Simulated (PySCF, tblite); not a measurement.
# C₃H₈ClFGe: geometry, infrared bands and NMR shifts

What infrared bands and NMR shifts should C₃H₈ClFGe (`C[CH2][Ge@H]([F])[CH2]Cl`) show?

Programs: tblite 0.8.0 and PySCF 2.14.0, with density-fitted response routines of our own. Each step states its level of theory. These are calculated values for one molecule in the gas phase, unless marked as measured. Atoms are numbered from 0 throughout.

### Step 1. The starting structure

14 atoms, charge 0, multiplicity 1; geometry from: force field or distance geometry start.

Bonds of the start (Å): C0–C1 1.51, C1–Ge2 1.96, Ge2–F3 1.74, Ge2–C4 1.94, C4–Cl5 1.77, C0–H6 1.11, C0–H7 1.12, C0–H8 1.11, C1–H9 1.12, C1–H10 1.11, Ge2–H11 1.56, C4–H12 1.11, C4–H13 1.12.

### Step 2. Geometry optimisation with GFN2-xTB

What the job is given:

```
{"job": {"kind": "relax", "xc": "GFN2-xTB", "basis": "xTB"}, "charge": 0, "multiplicity": 1}
C     -1.509000     1.004600     0.015800
C     -0.837600     0.040700     0.957000
Ge     0.385400    -1.146900    -0.005800
F      1.113100    -2.267900     1.103600
C      1.766800    -0.106500    -0.879600
Cl     2.662400     0.833100     0.323400
H     -0.763700     1.658000    -0.483500
H     -2.213200     1.656600     0.590800
H     -2.085500     0.447000    -0.753500
H     -1.601600    -0.582500     1.487400
H     -0.256800     0.599600     1.725400
H     -0.429900    -1.931500    -1.075800
H      1.301900     0.587300    -1.612400
H      2.467100    -0.792100    -1.415100
```

Command:

```bash
> OMP_NUM_THREADS=1 python probes_run.py task.json out
```

One launch serves the whole session: the jobs run in the order shown.

Standard output:

```text
step      E/eV     max force
  0    -591.35755    1.395
  1    -591.45530    0.635
  2    -591.48129    0.399
  3    -591.49546    0.360
  4    -591.51150    0.324
  5    -591.52498    0.319
  6    -591.53965    0.332
  7    -591.54856    0.319
  8    -591.55343    0.191
  9    -591.55637    0.120
 10    -591.55921    0.118
 11    -591.56127    0.120
 12    -591.56272    0.111
 13    -591.56413    0.103
 14    -591.56588    0.107
 15    -591.56782    0.116
 16    -591.56961    0.092
 17    -591.57114    0.093
 18    -591.57275    0.120
 19    -591.57475    0.131
 20    -591.57683    0.116
 21    -591.57864    0.122
 22    -591.58031    0.116
 23    -591.58198    0.137
 24    -591.58364    0.106
 25    -591.58512    0.092
 26    -591.58637    0.089
 27    -591.58749    0.130
 28    -591.58849    0.129
 29    -591.58919    0.082
 30    -591.58959    0.053
 31    -591.58986    0.055
 32    -591.59020    0.071
 33    -591.59075    0.094
 34    -591.59158    0.098
 35    -591.59253    0.073
 36    -591.59335    0.073
 37    -591.59401    0.065
 38    -591.59459    0.065
 39    -591.59509    0.062
 40    -591.59547    0.049
 41    -591.59575    0.045
 42    -591.59602    0.042
 43    -591.59638    0.051
 44    -591.59689    0.062
 45    -591.59750    0.071
 46    -591.59806    0.071
 47    -591.59848    0.061
 48    -591.59881    0.053
 49    -591.59911    0.057
 50    -591.59944    0.065
 51    -591.59980    0.068
 52    -591.60013    0.058
 53    -591.60041    0.049
 54    -591.60062    0.055
 55    -591.60084    0.062
 56    -591.60105    0.045
 57    -591.60145    0.041
 58    -591.60164    0.048
 59    -591.60202    0.048
 60    -591.60231    0.046
 61    -591.60264    0.052
 62    -591.60296    0.060
 63    -591.60336    0.060
 64    -591.60370    0.044
 65    -591.60393    0.049
 66    -591.60408    0.050
 67    -591.60430    0.059
 68    -591.60453    0.049
 69    -591.60490    0.030
 70    -591.60505    0.028
 71    -591.60523    0.030
 72    -591.60534    0.025
 73    -591.60552    0.031
 74    -591.60564    0.032
 75    -591.60583    0.038
 76    -591.60605    0.041
 77    -591.60628    0.036
 78    -591.60644    0.027
 79    -591.60654    0.025
 80    -591.60661    0.031
 81    -591.60670    0.020
 82    -591.60678    0.016
 83    -591.60682    0.016
 84    -591.60686    0.014
 85    -591.60689    0.011
 86    -591.60693    0.011
 87    -591.60695    0.010
 88    -591.60697    0.008
```

Hardware: 1 thread of Arm Neoverse N1, shared host.

Step by step: (not every step is listed)

```csv
step,energy from step 0 (eV),largest force (eV/Å)
0,0.0000,1.3946
1,-0.0978,0.6350
2,-0.1237,0.3986
3,-0.1379,0.3598
4,-0.1540,0.3238
5,-0.1674,0.3189
6,-0.1821,0.3317
7,-0.1910,0.3189
8,-0.1959,0.1910
15,-0.2103,0.1164
22,-0.2228,0.1158
29,-0.2316,0.0819
36,-0.2358,0.0730
43,-0.2388,0.0507
50,-0.2419,0.0655
57,-0.2439,0.0412
64,-0.2462,0.0444
71,-0.2477,0.0301
78,-0.2489,0.0269
83,-0.2493,0.0157
84,-0.2493,0.0137
85,-0.2493,0.0112
86,-0.2494,0.0107
87,-0.2494,0.0102
88,-0.2494,0.0083
```

Close pairs (by a distance rule), those that changed most:

```csv
bond,before (Å),after (Å),change (Å)
Ge2–C4,1.938,2.006,+0.068
Ge2–H11,1.557,1.523,-0.034
C1–Ge2,1.958,1.990,+0.032
C0–H7,1.119,1.088,-0.030
C4–H13,1.117,1.088,-0.029
Ge2–F3,1.737,1.765,+0.028
C1–H9,1.120,1.091,-0.028
C4–H12,1.111,1.086,-0.025
```

The final coordinates are the input of the step that follows.

### Step 3. Harmonic vibrations with GFN2-xTB

What the job is given:

```
{"job": {"kind": "ir", "xc": "GFN2-xTB", "basis": "xTB"}, "charge": 0, "multiplicity": 1}
C     -1.616392     1.111157     0.156350
C     -0.884581     0.036023     0.948338
Ge     0.308406    -1.105952    -0.161620
F      1.024197    -2.257354     0.968794
C      1.915221    -0.207507    -0.958178
Cl     2.337132     1.188049     0.054180
H     -0.909188     1.795284    -0.307509
H     -2.265210     1.685477     0.815004
H     -2.228372     0.668527    -0.627261
H     -1.596604    -0.619655     1.452708
H     -0.260626     0.492637     1.718771
H     -0.332423    -2.071976    -1.149651
H      1.734662     0.160863    -1.964241
H      2.773101    -0.876044    -0.967851
```

Standard output:

```text
mode    cm-1     km/mol
  1      29.2      2.89
  2      41.5      2.35
  3      96.9      0.49
  4     111.8      5.11
  5     158.0      6.73
  6     187.0     12.83
  7     243.5     10.51
  8     259.6      2.73
  9     462.0    113.08
 10     502.8     16.72
 11     547.6      5.21
 12     592.6    101.65
 13     612.4    106.59
 14     689.3     61.22
 15     714.4     47.20
 16     727.6     95.02
 17     964.5     20.80
 18    1005.1      4.73
 19    1067.0      0.79
 20    1069.4     10.02
 21    1146.8      1.23
 22    1215.7      7.87
 23    1238.3      5.63
 24    1395.3      2.67
 25    1411.2      5.15
 26    1437.1      4.10
 27    1495.1      1.59
 28    1498.9      3.78
 29    1826.7    510.67
 30    2956.3     29.43
 31    2965.7     13.83
 32    2984.0      0.70
 33    2994.6      4.35
 34    3021.0     30.25
 35    3024.8     37.72
 36    3032.1     19.57
```

Hardware: 1 thread of Arm Neoverse N1, shared host.

Which atoms move in the most intense modes:

```csv
cm⁻¹,km/mol,atoms
462,113.1,"F3 73 %, Ge2 18 %"
593,101.7,H11 67 %
612,106.6,H11 70 %
689,61.2,"H12 31 %, H13 31 %, C4 23 %, H11 11 %"
714,47.2,"C4 62 %, Cl5 23 %"
728,95.0,"H9 24 %, H10 23 %, C1 15 %, H11 14 %"
1827,510.7,H11 98 %
3025,37.7,"H7 62 %, H6 16 %, H8 14 %"
```

### Step 4. Nuclear shieldings: PBE0/pcSseg-1

Settings changed since step 3:

```diff
@@ -1,2 +1,2 @@
-{"job": {"kind": "ir", "xc": "GFN2-xTB", "basis": "xTB"}, "charge": 0, "multiplicity": 1}
+{"job": {"kind": "nmr", "xc": "PBE0", "basis": "pcSseg-1"}, "charge": 0, "multiplicity": 1}
 C     -1.616392     1.111157     0.156350
```

With the program's defaults for keys left out, this is: GIAO PBE0/pcSseg-1 NMR shielding, non-relativistic, gas phase.

Standard output:

```text
coarse grid: 54352 points
cycle   1  E = -2755.1740508448  dE = -3.849e-01  |g| = 1.084e+00  |ddm| = 3.316e+00
cycle   2  E = -2754.9992152880  dE =  1.748e-01  |g| = 1.502e+00  |ddm| = 1.571e+00
cycle   3  E = -2755.2950242957  dE = -2.958e-01  |g| = 2.251e-01  |ddm| = 1.087e+00
cycle   4  E = -2755.3020840734  dE = -7.060e-03  |g| = 6.946e-02  |ddm| = 1.699e-01
cycle   5  E = -2755.3027266673  dE = -6.426e-04  |g| = 9.502e-03  |ddm| = 4.984e-02
cycle   6  E = -2755.3027469633  dE = -2.030e-05  |g| = 3.357e-03  |ddm| = 1.155e-02
cycle   7  E = -2755.3027494285  dE = -2.465e-06  |g| = 6.710e-04  |ddm| = 3.051e-03
final grid: 112992 points
cycle   8  E = -2755.3027541400  dE = -5.774e-08  |g| = 7.570e-04  |ddm| = 1.909e-03
cycle   9  E = -2755.3027540822  dE =  5.787e-08  |g| = 9.314e-04  |ddm| = 1.316e-03
cycle  10  E = -2755.3027542566  dE = -1.744e-07  |g| = 8.722e-05  |ddm| = 7.213e-04
cycle  11  E = -2755.3027542581  dE = -1.457e-09  |g| = 2.151e-05  |ddm| = 7.580e-05
cycle  12  E = -2755.3027542581  dE = -6.912e-11  |g| = 3.367e-06  |ddm| = 1.619e-05
converged SCF energy = -2755.3027542581

GIAO shielding tensors (ppm)
atom      isotropic    diamagn.    paramagn.     s11        s22        s33       span
  0 C      178.758     246.844     -68.086    172.847    174.754    188.673     15.826
  1 C      171.220     251.335     -80.116    150.579    173.747    189.333     38.754
  2 Ge    1252.380    2753.559   -1501.179   1136.464   1257.209   1363.466    227.001
  3 F      397.042     475.496     -78.453    357.194    396.146    437.787     80.593
  4 C      148.905     252.427    -103.522    129.754    141.186    175.775     46.020
  5 Cl     939.638    1147.269    -207.631    854.674    869.919   1094.321    239.647
  6 H       30.546      30.208       0.338     24.523     31.131     35.982     11.459
  7 H       30.285      27.791       2.494     25.221     27.094     38.539     13.317
  8 H       30.753      29.633       1.121     25.897     28.867     37.495     11.598
  9 H       30.181      30.003       0.178     24.614     28.862     37.067     12.454
 10 H       29.520      30.695      -1.175     25.639     28.455     34.465      8.826
 11 H       25.846      28.095      -2.249     19.442     20.748     37.349     17.908
 12 H       28.466      30.006      -1.540     22.872     27.333     35.192     12.320
 13 H       28.120      28.750      -0.630     22.326     27.047     34.987     12.661
```

Wall time 56 s (1 thread of Arm Neoverse N1, shared host); peak memory 0.74 GiB.

The references, computed at this level on geometries of the same kind, shield at (ppm): 1H TMS 31.72, 13C TMS 186.9, 19F CFCl3 170.9, 73Ge GeMe4 1331, 35Cl HCl 950. Their shielding less the atom's gives the shift. The references are single molecules in the gas phase, so shifts against H2O, NH3, PH3, H3PO4 or CFCl3 are not on the usual liquid scales and can be off by tens of ppm. Atoms listed in one row are averaged.

```csv
atoms,environment,σ (ppm),δ (ppm)
C4,sp3 CH2 bonded to Cl and Ge,148.9,38.0
C1,sp3 CH2 bonded to Ge,171.2,15.7
C0,methyl carbon,178.8,8.2
H11,"hydrogen on a germanium bonded to 2 C, F",25.85,5.87
H13,hydrogen on an sp3 CH2 bonded to Cl and Ge,28.12,3.60
H12,hydrogen on an sp3 CH2 bonded to Cl and Ge,28.47,3.25
H10,hydrogen on an sp3 CH2 bonded to Ge,29.52,2.20
H9,hydrogen on an sp3 CH2 bonded to Ge,30.18,1.54
"H6, H7, H8",hydrogen on a methyl carbon,30.53,1.19
Ge2,"germanium bonded to 2 C, F, H",1252,79
F3,fluorine bonded to Ge,397.0,-226.1
Cl5,chlorine bonded to C,940,10
```

Charges from the same density, by scheme (e):

```csv
atoms,Mulliken,IAO,Hirshfeld,ESP fit
C0,-0.28,-0.41,-0.12,-0.18
C1,-0.54,-0.50,-0.14,-0.13
Ge2,0.92,1.06,0.46,0.71
F3,-0.51,-0.55,-0.27,-0.40
C4,-0.47,-0.51,-0.12,-0.45
Cl5,-0.15,-0.09,-0.06,-0.12
```

Mayer bond orders: C0–C1 1.02, C1–Ge2 0.96, Ge2–F3 0.79, Ge2–C4 0.85, C4–Cl5 0.95.

Orbitals, density, ELF and potential are computed afterwards from the orbital file.

Frontier orbitals at PBE0/pcSseg-1, with the share of their density that lies nearest to each atom:

```csv
orbital,energy (eV),lies on
HOMO,-8.07,Cl5 51 %; C4 17 %; Ge2 9 %
LUMO,0.07,"Ge2 28 %; H11 16 %; H6, H8, H12 about 7 % each"
```

ELF in a plane through or near 6 of the atoms.

Ten even steps from ' ' (0.00) to '@' (1.00):
```
                                                        
                                                        
                                                        
                  ..::..                                
                ::==++==::        ..::                  
                --++**==::      ::##%%**..              
                ..----......::::**@@@@%%..              
                  ....==++..--****%%%%++                
        ..====::..::..****::==%%++**==..                
      ..@@@@@@@@##%%**::::::**##**%%##====**==..        
      ::@@@@@@@@**==@@**------==####::**@@@@@@**        
        **%%@@%%::--++==..    ..****..%%@@@@@@%%        
        ..::--==++++==..      **@@@@%%**%%@@@@**        
              ..----....      ##@@@@@@----++==..        
                    ..::..    ==@@@@%%::                
                  ....::..      ++##--                  
                                                        
                                                        
                                                        
                                                        
```
The map spans 11.3 Å across and 9.5 Å up, centred on the molecule. Atoms in the plane (x, y in Å): C0 (1.9, -0.5), Ge2 (-0.7, 0.9), C4 (-2.1, -0.6), H6 (1.4, -1.5), H7 (2.9, -0.7), H13 (-3.1, -0.2).

On the surface of density 0.002 e/bohr³ the electrostatic potential runs from -1.53 V near F3 to 1.59 V near H12.

### Step 5. Results

| quantity | value |
| --- | --- |
| strongest single infrared mode (GFN2-xTB) | 1827 cm⁻¹, 511 km/mol |
| zero-point energy (GFN2-xTB) | 62.5 kcal/mol |
| 13C shifts against TMS (PBE0/pcSseg-1) | 38.0, 15.7, 8.2 ppm |
| 1H shifts against TMS (PBE0/pcSseg-1, means over atoms taken as alike) | 5.87, 3.60, 3.25, 2.20, 1.54, 1.19 ppm |
| 73Ge shifts against GeMe4 (PBE0/pcSseg-1) | 79 ppm |
| 19F shifts against CFCl3 (PBE0/pcSseg-1) | -226.1 ppm |
| 35Cl shifts against HCl (PBE0/pcSseg-1) | 10 ppm |
| surface potential, least and greatest | -1.53 V and 1.59 V |

The optimisation took 88 steps and gained 0.249 eV; among the close pairs (by a distance rule), Ge2–C4 changed most, from 1.938 to 2.006 Å. No mode is imaginary among the 36: a minimum at this level. The strongest single mode, at 1827 cm⁻¹, moves mainly H11. Unscaled tight-binding wavenumbers are off by several per cent, some by more. Its intensities can rank the bands wrongly. The most deshielded carbon is C4 (sp3 CH2 bonded to Cl and Ge), at 38.0 ppm: pulled downfield by the heteroatom. At PBE0/pcSseg-1: Shielding is most anisotropic at Cl5 (span 240 ppm, paramagnetic term -208 ppm). Spin-orbit coupling is left out, which matters for shieldings and couplings at and beside the heavy atoms.
